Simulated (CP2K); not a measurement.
# Cl2FSTa (SMILES [F][Ta](=[S])([Cl])[Cl]): a chain of runs

Aim: a geometry optimisation (singlet Cl2FSTa, PM6), then energy and forces (doublet Cl2FSTa−, PM6), then a structure relaxation (doublet Cl2FSTa−, PM6), then energy and forces (singlet Cl2FSTa, PM6) of Cl2FSTa and its partners. 

The results are computed with CP2K 2026.2.

### 1 Starting point

The species is Cl2FSTa (5 atoms), typed as a singlet with charge 0. As SMILES, `[F][Ta](=[S])([Cl])[Cl]`. Geometry: a GFN2-xTB relaxation, a rough one for these elements and not checked as a minimum. The run starts from this shape.

Bond lengths: F1–Ta2 1.875 Å, Ta2–S3 2.229 Å, Ta2–Cl4 2.213 Å, Ta2–Cl5 2.213 Å. Angles: F1–Ta2–S3 104.4°, F1–Ta2–Cl4 114.1°, F1–Ta2–Cl5 114.1°, S3–Ta2–Cl4 108.2°, S3–Ta2–Cl5 108.2°, Cl4–Ta2–Cl5 107.6°.

### 2 A structure relaxation at PM6 (run 1)

Input file molecule.pdb:

```
HETATM    1 F    MOL A   1       0.342  -0.237   1.928  1.00  0.00           F
HETATM    2 Ta   MOL A   1      -0.021   0.021   0.107  1.00  0.00          TA
HETATM    3 S    MOL A   1       1.459  -1.275  -0.942  1.00  0.00           S
HETATM    4 Cl   MOL A   1      -2.051  -0.611  -0.507  1.00  0.00          CL
HETATM    5 Cl   MOL A   1       0.270   2.102  -0.586  1.00  0.00          CL
END
```

Input file job.inp:

```
&GLOBAL
  PROJECT job
  RUN_TYPE GEO_OPT
  PRINT_LEVEL LOW
&END
&MOTION
  &GEO_OPT
    OPTIMIZER LBFGS
    MAX_ITER 100
    MAX_FORCE 4.5E-04
    RMS_FORCE 3.0E-04
  &END
  # extra output
  &PRINT
    &TRAJECTORY
      &EACH
        GEO_OPT 1
      &END
    &END
    &FORCES ON
      &EACH
        GEO_OPT 1
      &END
    &END
    &RESTART OFF
    &END
    &RESTART_HISTORY OFF
    &END
  &END
&END
&FORCE_EVAL
  METHOD QS
  &DFT
    CHARGE 0
    MULTIPLICITY 1
    &QS
      METHOD PM6
      EPS_DEFAULT 1.0E-10
      &SE
        &COULOMB
          CUTOFF [angstrom] 50
          RC_RANGE [angstrom] 0
        &END
        &EXCHANGE
          CUTOFF [angstrom] 50
          RC_RANGE [angstrom] 0
        &END
      &END
    &END
    &POISSON
      PERIODIC NONE
      POISSON_SOLVER ANALYTIC
    &END
    &SCF
      SCF_GUESS ATOMIC
      EPS_SCF 1.0E-07
      MAX_SCF 100
      &DIAGONALIZATION
        ALGORITHM STANDARD
      &END
      &MIXING
        METHOD DIRECT_P_MIXING
        ALPHA 0.4
      &END
    &END
    &PRINT
      &MOMENTS
        PERIODIC F
        REFERENCE COM
        MAX_MOMENT 1
      &END
      &MULLIKEN OFF
      &END
      &HIRSHFELD OFF
      &END
    &END
  &END
  # structure
  &SUBSYS
    # vacuum box
    &CELL
      ABC [angstrom] 19.5 19.4 18.9
      PERIODIC NONE
    &END
    &TOPOLOGY
      COORD_FILE_NAME molecule.pdb
      COORD_FILE_FORMAT PDB
      CONN_FILE_FORMAT OFF
      &CENTER_COORDINATES
      &END
    &END
  &END
&END
```

The run is started by

```console
$ OMP_NUM_THREADS=1 cp2k.psmp -i job.inp -o job.out
```

The program printed:

```text
CP2K| version string:                                       CP2K version 2026.2
 CP2K| Input file name                                                   job.inp

[... 124 lines left out ...]
 SE_DIPOLE| Moment [a.u.]           0.45529583      -0.38205300       0.31779904
[... 251 lines left out ...]
 OPT| RMS gradient is converged                                               NO
[... 255 lines left out ...]
 OPT| Convergence limit for maximum step size                       0.0030000000
[... 235 lines left out ...]
  Total energy [eV]:                                        -1289.33661368231810
[... 186 lines left out ...]
 SE_DIPOLE| Derivative [a.u.]       0.00000000       0.00000000       0.00000000
[... 29 lines left out ...]
 -------------------------------------------------------------------------------
```

Wall time 1.1 s (1 thread of Arm Neoverse N1, shared host); peak memory 0.14 GiB.

Step by step:

| step | energy from the first frame kept (eV) | largest force (eV/Å) |
| --- | --- | --- |
| 1 | 0.0000 | 0.6001 |
| 2 | -0.0121 | 0.3773 |
| 3 | -0.0172 | 0.2257 |
| 4 | -0.0198 | 0.1494 |
| 5 | -0.0221 | 0.2267 |
| 6 | -0.0252 | 0.1822 |
| 7 | -0.0257 | 0.1291 |
| 8 | -0.0260 | 0.0197 |
| 9 | -0.0261 | 0.0162 |
| 10 | -0.0261 | 0.0162 |

After the run. Bond lengths: F1–Ta2 1.854 Å, Ta2–S3 2.207 Å, Ta2–Cl4 2.177 Å, Ta2–Cl5 2.177 Å. Angles: F1–Ta2–S3 103.7°, F1–Ta2–Cl4 116.1°, F1–Ta2–Cl5 116.1°, S3–Ta2–Cl4 104.9°, S3–Ta2–Cl5 104.9°, Cl4–Ta2–Cl5 109.8°.

### 3 The doublet anion: energy and gradient at PM6 (run 2)

Input file molecule.pdb:

```
HETATM    1 F    MOL A   1      10.399   9.041  10.883  1.00  0.00           F
HETATM    2 Ta   MOL A   1       9.995   9.334   9.098  1.00  0.00          TA
HETATM    3 S    MOL A   1      11.442   8.065   8.017  1.00  0.00           S
HETATM    4 Cl   MOL A   1       8.040   8.643   8.433  1.00  0.00          CL
HETATM    5 Cl   MOL A   1      10.354  11.349   8.354  1.00  0.00          CL
END
```

Input file mol.inp:

```
&GLOBAL
    PROJECT_NAME mol
    RUN_TYPE ENERGY_FORCE
    PRINT_LEVEL MEDIUM
&END GLOBAL
&FORCE_EVAL
    METHOD Quickstep
    &DFT
        CHARGE -1
        MULTIPLICITY 2
        LSD T
        &QS
            METHOD PM6
            EPS_DEFAULT 1.0E-10
            &SE
                &COULOMB
                    CUTOFF [angstrom] 50
                    RC_RANGE [angstrom] 0
                &END COULOMB
                &EXCHANGE
                    CUTOFF [angstrom] 50
                    RC_RANGE [angstrom] 0
                &END EXCHANGE
            &END SE
        &END QS
        ! cluster boundary conditions
        &POISSON
            PERIODIC NONE
            POISSON_SOLVER ANALYTIC
        &END POISSON
        ! self-consistent field
        &SCF
            SCF_GUESS ATOMIC
            EPS_SCF 1.0E-07
            MAX_SCF 150
            ADDED_MOS 8
            &DIAGONALIZATION
                ALGORITHM STANDARD
            &END DIAGONALIZATION
            &MIXING
                METHOD DIRECT_P_MIXING
                ALPHA 0.4
            &END MIXING
            &SMEAR ON
                METHOD FERMI_DIRAC
                ELECTRONIC_TEMPERATURE [K] 300
            &END SMEAR
        &END SCF
        &PRINT
            &MOMENTS
                PERIODIC F
                REFERENCE COM
                MAX_MOMENT 1
            &END MOMENTS
            &MO ON
                ENERGIES T
                OCCUPATION_NUMBERS T
                NDIGITS 6
                &EACH
                    QS_SCF 0
                &END EACH
                ADD_LAST NUMERIC
            &END MO
            &HIRSHFELD OFF
            &END HIRSHFELD
        &END PRINT
    &END DFT
    &SUBSYS
        ! box in angstrom
        &CELL
            ABC [angstrom] 19.4 19.3 18.9
            PERIODIC NONE
        &END CELL
        &TOPOLOGY
            COORD_FILE_NAME molecule.pdb
            COORD_FILE_FORMAT PDB
            CONN_FILE_FORMAT OFF
            &CENTER_COORDINATES
            &END CENTER_COORDINATES
        &END TOPOLOGY
    &END SUBSYS
    &PRINT
        &FORCES ON
        &END FORCES
    &END PRINT
&END FORCE_EVAL
```

The run is started by

```console
$ OMP_NUM_THREADS=1 cp2k.psmp -i mol.inp -o mol.out
```

The program printed:

```text
CP2K| version string:                                       CP2K version 2026.2
 CP2K| Input file name                                                   mol.inp

[... 176 lines left out ...]
  Step     Update method      Time    Convergence         Total energy    Change
[... 33 lines left out ...]
  Fermi energy:                                                 0.04581658685946
[... 38 lines left out ...]
 SE_DIPOLE| Dipole type                                             non-periodic
[... 2 lines left out ...]
 SE_DIPOLE| Derivative [a.u.]       0.00000000       0.00000000       0.00000000
[... 44 lines left out ...]
 -------------------------------------------------------------------------------
```

Wall time 0.5 s (1 thread of Arm Neoverse N1, shared host); peak memory 0.14 GiB.

### 4 The doublet anion: a geometry optimisation at PM6 (run 3)

molecule.pdb is that of step 3.

Input file calc.inp:

```
&global
  project calc
  run_type GEO_OPT
  print_level LOW
&end global

&motion
  &geo_opt
    optimizer LBFGS
    max_iter 100
    max_force 4.5E-04
    rms_force 3.0E-04
  &end geo_opt
  &print
    &trajectory
      &each
        geo_opt 1
      &end each
    &end trajectory
    &forces ON
      &each
        geo_opt 1
      &end each
    &end forces
    &restart OFF
    &end restart
    &restart_history OFF
    &end restart_history
  &end print
&end motion

&force_eval
  method QUICKSTEP
  &dft
    charge -1
    multiplicity 2
    spin_polarized T
    &qs
      method PM6
      eps_default 1.0E-10
      &se
        &coulomb
          cutoff [angstrom] 50
          rc_range [angstrom] 0
        &end coulomb
        &exchange
          cutoff [angstrom] 50
          rc_range [angstrom] 0
        &end exchange
      &end se
    &end qs
    &poisson
      periodic NONE
      poisson_solver ANALYTIC
    &end poisson
    &scf
      scf_guess ATOMIC
      eps_scf 1.0E-07
      max_scf 150
      added_mos 8
      &diagonalization
        algorithm STANDARD
      &end diagonalization
      &mixing
        method DIRECT_P_MIXING
        alpha 0.4
      &end mixing
      &smear ON
        method FERMI_DIRAC
        electronic_temperature [K] 300
      &end smear
    &end scf
    &print
      &moments
        periodic F
        reference COM
        max_moment 1
      &end moments
      &mulliken OFF
      &end mulliken
      &hirshfeld OFF
      &end hirshfeld
    &end print
  &end dft
  &subsys
    &cell
      abc [angstrom] 19.4 19.3 18.9
      periodic NONE
    &end cell
    &topology
      coord_file_name molecule.pdb
      coord_file_format PDB
      conn_file_format OFF
      &center_coordinates
      &end center_coordinates
    &end topology
  &end subsys
&end force_eval
```

The run is started by

```console
$ OMP_NUM_THREADS=1 cp2k.psmp calc.inp > calc.out
```

The program printed:

```text
CP2K| version string:                                       CP2K version 2026.2
 CP2K| Input file name                                                  calc.inp

[... 139 lines left out ...]
 SE_DIPOLE| Moment [Debye]          3.08707419      -2.66832501      -1.05618093
[... 516 lines left out ...]
  Total energy [eV]:                                        -1291.02797623258061
[... 395 lines left out ...]
  *** SCF run converged in    27 steps ***
[... 337 lines left out ...]
 OPT| Convergence limit for RMS gradient                            0.0003000000
[... 366 lines left out ...]
 SE_DIPOLE| Derivative [a.u.]       0.00000000       0.00000000       0.00000000
[... 29 lines left out ...]
 -------------------------------------------------------------------------------
```

Run time: 2.8 s. Hardware: 1 thread of Arm Neoverse N1, shared host; peak memory 0.14 GiB.

Steps, from the record of the run:

| step | energy from the first frame kept (eV) | largest force (eV/Å) |
| --- | --- | --- |
| 1 | 0.0000 | 1.6471 |
| 2 | -0.0893 | 0.9214 |
| 3 | -0.1092 | 0.8500 |
| 4 | -0.1195 | 0.1882 |
| 5 | -0.1201 | 0.0945 |
| 6 | -0.1210 | 0.1219 |
| 7 | -0.1233 | 0.2404 |
| 8 | -0.1254 | 0.2123 |
| 9 | -0.1270 | 0.0551 |
| 10 | -0.1272 | 0.0625 |
| 11 | -0.1274 | 0.0562 |
| 12 | -0.1276 | 0.0297 |
| 13 | -0.1277 | 0.0124 |
| 14 | -0.1277 | 0.0028 |
| 15 | -0.1277 | 0.0028 |

After the run. Bond lengths: F1–Ta2 1.877 Å, Ta2–S3 2.296 Å, Ta2–Cl4 2.332 Å, Ta2–Cl5 2.332 Å. Angles: F1–Ta2–S3 103.9°, F1–Ta2–Cl4 113.6°, F1–Ta2–Cl5 113.5°, S3–Ta2–Cl4 106.6°, S3–Ta2–Cl5 106.6°, Cl4–Ta2–Cl5 111.9°.

### 5 Energy and gradient at PM6 (run 4)

Input file molecule.pdb:

```
HETATM    1 F    MOL A   1      10.348   8.993  10.899  1.00  0.00           F
HETATM    2 Ta   MOL A   1       9.968   9.264   9.081  1.00  0.00          TA
HETATM    3 S    MOL A   1      11.490   7.931   7.994  1.00  0.00           S
HETATM    4 Cl   MOL A   1       7.854   8.511   8.448  1.00  0.00          CL
HETATM    5 Cl   MOL A   1      10.365  11.448   8.363  1.00  0.00          CL
END
```

Input file gas.inp:

```
&GLOBAL
   PROJECT gas
   RUN_TYPE ENERGY_FORCE
   PRINT_LEVEL MEDIUM
&END

&FORCE_EVAL
   METHOD QS
   &DFT
      CHARGE 0
      MULTIPLICITY 1
      &QS
         METHOD PM6
         EPS_DEFAULT 1.0E-10
         &SE
            &COULOMB
               CUTOFF [angstrom] 50
               RC_RANGE [angstrom] 0
            &END
            &EXCHANGE
               CUTOFF [angstrom] 50
               RC_RANGE [angstrom] 0
            &END
         &END
      &END
      &POISSON
         PERIODIC NONE
         POISSON_SOLVER ANALYTIC
      &END
      &SCF
         SCF_GUESS ATOMIC
         EPS_SCF 1.0E-07
         MAX_SCF 100
         &DIAGONALIZATION
            ALGORITHM STANDARD
         &END
         &MIXING
            METHOD DIRECT_P_MIXING
            ALPHA 0.4
         &END
      &END
      &PRINT
         &MOMENTS
            PERIODIC F
            REFERENCE COM
            MAX_MOMENT 1
         &END
         &MO ON
            ENERGIES T
            OCCUPATION_NUMBERS T
            NDIGITS 6
            &EACH
               QS_SCF 0
            &END
            ADD_LAST NUMERIC
         &END
         &HIRSHFELD OFF
         &END
      &END
   &END
   &SUBSYS
      &CELL
         ABC [angstrom] 19.6 19.5 18.9
         PERIODIC NONE
      &END
      &TOPOLOGY
         COORD_FILE_NAME molecule.pdb
         COORD_FILE_FORMAT PDB
         CONN_FILE_FORMAT OFF
         &CENTER_COORDINATES
         &END
      &END
   &END
   &PRINT
      &FORCES ON
      &END
   &END
&END
```

The run is started by

```console
$ OMP_NUM_THREADS=1 cp2k.psmp gas.inp > gas.out
```

The program printed:

```text
CP2K| version string:                                       CP2K version 2026.2
 CP2K| Input file name                                                   gas.inp

[... 193 lines left out ...]
  *** SCF run converged in    33 steps ***
[... 9 lines left out ...]
  Heat of formation [kcal/mol]:                              -143.16128081755923
[... 23 lines left out ...]
 SE_DIPOLE| Moment [a.u.]           0.18997887      -0.15278584       0.12387023
[... 1 line left out ...]
 SE_DIPOLE| Derivative [a.u.]       0.00000000       0.00000000       0.00000000
[... 44 lines left out ...]
 -------------------------------------------------------------------------------
```

Wall time 0.46 s (1 thread of Arm Neoverse N1, shared host); peak memory 0.14 GiB.

### 6 Summary of results

```
                                     quantity                                   value
          run 1, PM6: total energy at the end                            -47.38225 Eh
                    run 1, PM6: dipole moment                                  1.96 D
                run 1, PM6: heat of formation                         -154.0 kcal/mol
doublet anion, run 3: total energy at the end                            -47.44471 Eh
      doublet anion, run 3: heat of formation                         -193.2 kcal/mol
                     run 4, PM6: total energy                            -47.36490 Eh
                    run 4, PM6: dipole moment                                  0.70 D
                      run 4, PM6: HOMO energy                                -8.80 eV
                run 4, PM6: heat of formation                         -143.2 kcal/mol
         run 4, PM6: largest force on an atom                              3.130 eV/Å
                         doublet anion, run 2  no result (the spin typed was ignored)
```

In words: The optimisation (run 1, PM6) took 9 steps. The largest force (run 4, PM6) is 3.13 eV/Å: the shape isn't a stationary point for this species at this level. The optimisation (doublet anion, run 3) took 14 steps. Mulliken charges (run 4, PM6) run from -0.35 on F1 to +1.08 on Ta2. 1 of the 4 runs gave no usable result.
